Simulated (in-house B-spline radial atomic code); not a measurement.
# Tl⁵³⁺: ionisation energy by several methods

How far do functionals differ on the ionisation energy of Tl⁵³⁺? Each run solves Tl⁵³⁺ and then the next ion ([Ar] 3d9).

Method: scalar-relativistic (X2C), several functionals, spin-polarised, exact exchange averaged over the configuration; spherical all-electron atom at the radial basis limit. Code: in-house B-spline radial atomic code version 1.

## 1. The atom as given

- element: thallium (Z = 81)
- charge: +53
- electrons: 28
- configuration: [Ar] 3d10
- nucleus: Fermi, rms radius 5.476 fm

Outer shells as boxes (Hund's rule):

[Ar] 3d10
```
[Ar] core
3d [↑↓][↑↓][↑↓][↑↓][↑↓]
```

Where spins are not typed, each open shell is filled with up spins first.

## 2. HSE06

The run's settings:

```ini
Z = 81
electrons = 28.0
configuration = [Ar] 3d10
hamiltonian = x2c
method = hse06
spin_polarised = True
nucleus = fermi
rms_radius = 5.4759
mass_number = 205
atomic_mass = 204.974427318
speed_of_light = 137.035999084
exact_exchange = averaged over the configuration
```

Launch:

```bash
$ python run_scf.py task.json out
```

The settings of every run stand in task.json; they run in order.

Results of the run (chosen fields of its result record, rounded):

```text
{
  "status": "converged",
  "scf [iteration, energy, orbital gradient]": [
    [1, -17969.1148697, 8.23],
    [2, -18060.3333448, 1.35],
    [3, -18062.5311177, 0.557],
    [4, -18062.9179299, 0.231],
    [5, -18062.9969334, 0.039],
    [6, -18062.9991908, 0.000163],
    [7, -18062.9991909, 5.62e-07]
  ],
  "energy [hartree]": {"total": -18062.9991908, "kinetic": 21205.1358767, "nuclear": -42099.9060879, "coulomb": 3104.88920955, "exact_exchange": -67.3902700908, "xc": -205.72791911},
  "orbitals [hartree, bohr; up spins, the down spins are equal]": [
    ["name", "occ", "eps", "<r>", "<r^2>", "<1/r>", "r_max"],
    ["1s up", 1.0, -3252.0204, 0.015455, 0.00033833, 111.11, 0.009028],
    ["2s up", 1.0, -669.22615, 0.067691, 0.0054898, 26.239, 0.057864],
    ["2p up", 3.0, -593.48374, 0.061492, 0.0046389, 21.01, 0.047544],
    ["3s up", 1.0, -237.17866, 0.17329, 0.034421, 9.6109, 0.16225],
    ["3p up", 3.0, -214.98853, 0.17352, 0.034932, 8.2265, 0.16106],
    ["3d up", 5.0, -191.9309, 0.15695, 0.028629, 7.5888, 0.13069]
  ],
  "sum_r [bohr^k]": {"-1": 545.2284, "1": 3.49241, "2": 0.6042164},
  "radius_at_0.001 [bohr]": 0.5891,
  "radius_enclosing_fraction [bohr]": {"0.5": 0.1194, "0.9": 0.2286, "0.99": 0.3279},
  "slater [hartree]": {
    "F0(3p up,3p up)": 5.1865,
    "F2(3p up,3p up)": 2.5744,
    "F0(3p up,3p down)": 5.1865,
    "F2(3p up,3p down)": 2.5744,
    "F0(3p up,3d up)": 5.3944,
    "F2(3p up,3d up)": 2.5834,
    "G1(3p up,3d up)": 2.7961,
    "G3(3p up,3d up)": 1.8584,
    "F0(3p up,3d down)": 5.3944,
    "F2(3p up,3d down)": 2.5834,
    "F0(3p down,3p down)": 5.1865,
    "F2(3p down,3p down)": 2.5744,
    "F0(3p down,3d up)": 5.3944,
    "F2(3p down,3d up)": 2.5834,
    "F0(3p down,3d down)": 5.3944,
    "F2(3p down,3d down)": 2.5834,
    "G1(3p down,3d down)": 2.7961,
    "G3(3p down,3d down)": 1.8584,
    "F0(3d up,3d up)": 5.7652,
    "F2(3d up,3d up)": 2.956,
    "F4(3d up,3d up)": 1.9064,
    "F0(3d up,3d down)": 5.7652,
    "F2(3d up,3d down)": 2.956,
    "F4(3d up,3d down)": 1.9064,
    "F0(3d down,3d down)": 5.7652,
    "F2(3d down,3d down)": 2.956,
    "F4(3d down,3d down)": 1.9064
  },
  "ionisation_energy [hartree]": 193.868713
}
```

Run time: 1.1 s. Hardware: 1 thread, shared host.

The run also solves the next ion with the same method; the record keeps the difference, ionisation_energy. radius_at_0.001 is where the density falls to 0.001 electrons per bohr³.

Radial density 4πr²n(r) and radial functions P(r) = rR(r):

| r (bohr) | 4πr²n | 3p down | 3d down |
| --- | --- | --- | --- |
| 0.00110 | 21.55 | 0.0218 | 0.0001 |
| 0.00154 | 31.99 | 0.0356 | 0.0002 |
| 0.00214 | 45.88 | 0.0581 | 0.0005 |
| 0.00298 | 63.61 | 0.0955 | 0.0012 |
| 0.00416 | 84.01 | 0.1572 | 0.0030 |
| 0.00580 | 103.3 | 0.2564 | 0.0071 |
| 0.00808 | 115.6 | 0.4104 | 0.0167 |
| 0.0113 | 115.3 | 0.6408 | 0.0392 |
| 0.0157 | 104.2 | 0.9456 | 0.0886 |
| 0.0219 | 97.39 | 1.2991 | 0.1948 |
| 0.0305 | 113.6 | 1.5772 | 0.4051 |
| 0.0426 | 143.1 | 1.5421 | 0.7855 |
| 0.0593 | 142.1 | 0.9012 | 1.3632 |
| 0.0827 | 112.4 | -0.4337 | 2.0578 |
| 0.115 | 115.8 | -1.9426 | 2.5598 |
| 0.161 | 119.9 | -2.6487 | 2.4598 |
| 0.224 | 60.63 | -2.0174 | 1.6688 |
| 0.312 | 10.47 | -0.8458 | 0.7023 |
| 0.436 | 0.4176 | -0.1632 | 0.1491 |
| 0.607 | 0.002500 | -0.0115 | 0.0126 |

On the record's full grid the radial density has clear maxima near r = 0.0095, 0.050, 0.14 bohr.

## 3. ωB97X

The settings differ from step 2 so:

```diff
@@ -4,3 +4,3 @@
 hamiltonian = x2c
-method = hse06
+method = wb97x
 spin_polarised = True
```

From the record:

```text
{
  "status": "converged",
  "scf [iteration, energy, orbital gradient]": [
    [1, -17971.1615501, 8.23],
    [2, -18062.5787333, 1.39],
    [3, -18064.8183523, 0.571],
    [4, -18065.2117148, 0.236],
    [5, -18065.2919868, 0.0401],
    [6, -18065.2943692, 0.000224],
    [7, -18065.2943692, 4.79e-06],
    [8, -18065.2943692, 6.56e-08]
  ],
  "energy [hartree]": {"total": -18065.2943692, "kinetic": 21209.1637668, "nuclear": -42104.4710145, "coulomb": 3105.47474805, "exact_exchange": -46.7815576308, "xc": -228.680311948},
  "orbitals [hartree, bohr; up spins, the down spins are equal]": [
    ["name", "occ", "eps", "<r>"],
    ["1s up", 1.0, -3249.8062, 0.015455],
    ["2s up", 1.0, -668.47438, 0.067696],
    ["2p up", 3.0, -592.87871, 0.06149],
    ["3s up", 1.0, -236.92939, 0.17326],
    ["3p up", 3.0, -214.80941, 0.17346],
    ["3d up", 5.0, -191.83746, 0.15686]
  ],
  "sum_r [bohr^k]": {"-1": 545.2963, "1": 3.491188, "2": 0.6035972},
  "ionisation_energy [hartree]": 193.873841
}
```

Run time: 0.85 s. Hardware: 1 thread, shared host.

## 4. B3LYP

The settings differ from step 3 so:

```diff
@@ -4,3 +4,3 @@
 hamiltonian = x2c
-method = wb97x
+method = b3lyp
 spin_polarised = True
```

From the record:

```text
{
  "status": "converged",
  "scf [iteration, energy, orbital gradient]": [
    [1, -17969.3067768, 8.26],
    [2, -18060.5645389, 1.39],
    [3, -18062.8642788, 0.57],
    [4, -18063.2659557, 0.235],
    [5, -18063.3469918, 0.0409],
    [6, -18063.349512, 0.000165],
    [7, -18063.3495121, 8.47e-07],
    [8, -18063.3495121, 7.26e-09]
  ],
  "energy [hartree]": {"total": -18063.3495121, "kinetic": 21204.6699746, "nuclear": -42099.5694379, "coulomb": 3105.01695908, "exact_exchange": -54.2588500573, "xc": -219.208157751},
  "orbitals [hartree, bohr; up spins, the down spins are equal]": [
    ["name", "occ", "eps", "<r>"],
    ["1s up", 1.0, -3250.6856, 0.015456],
    ["2s up", 1.0, -668.74397, 0.0677],
    ["2p up", 3.0, -593.15368, 0.061488],
    ["3s up", 1.0, -236.93288, 0.17332],
    ["3p up", 3.0, -214.80866, 0.17353],
    ["3d up", 5.0, -191.81219, 0.15692]
  ],
  "sum_r [bohr^k]": {"-1": 545.219, "1": 3.492335, "2": 0.6042243},
  "ionisation_energy [hartree]": 193.874685
}
```

It took 0.48 s on 1 thread, shared host.

## 5. The ladder

| method | rung | total energy (hartree) | ΔSCF (eV) | −ε highest (eV) | ΔSCF less tabulated (eV) |
| --- | --- | --- | --- | --- | --- |
| B3LYP | global hybrid | -18063.3495 | 5275.60 | 5219.48 (3d up) | +41.60 |
| HSE06 | range-separated hybrid | -18062.9992 | 5275.44 | 5222.71 (3d up) | +41.44 |
| ωB97X | range-separated hybrid | -18065.2944 | 5275.58 | 5220.16 (3d up) | +41.58 |

Tables give 5234 ± 5 eV (tabulated theoretical; NIST Atomic Spectra Database) for the ionisation energy. HSE06 misses by +41.44 eV, the least, and B3LYP by +41.60 eV (0.79 %), the most. All methods miss on the same side by much the same amount, which points to something that they share. Relativistic terms that these runs lack can be as large as the gaps between close methods, so the nearest may be so by luck. Spin-orbit coupling is left out. Open shells are averaged (over orientations, and over spins where the run is restricted), while tables refer to the lowest levels.

Cost against accuracy (CPU time on one thread of a shared host; * marks runs that also wrote radial tables):

| method | CPU time | miss (eV) |
| --- | --- | --- |
| B3LYP | 0.48 s | +41.60 |
| ωB97X* | 0.85 s | +41.58 |
| HSE06* | 1.1 s | +41.44 |
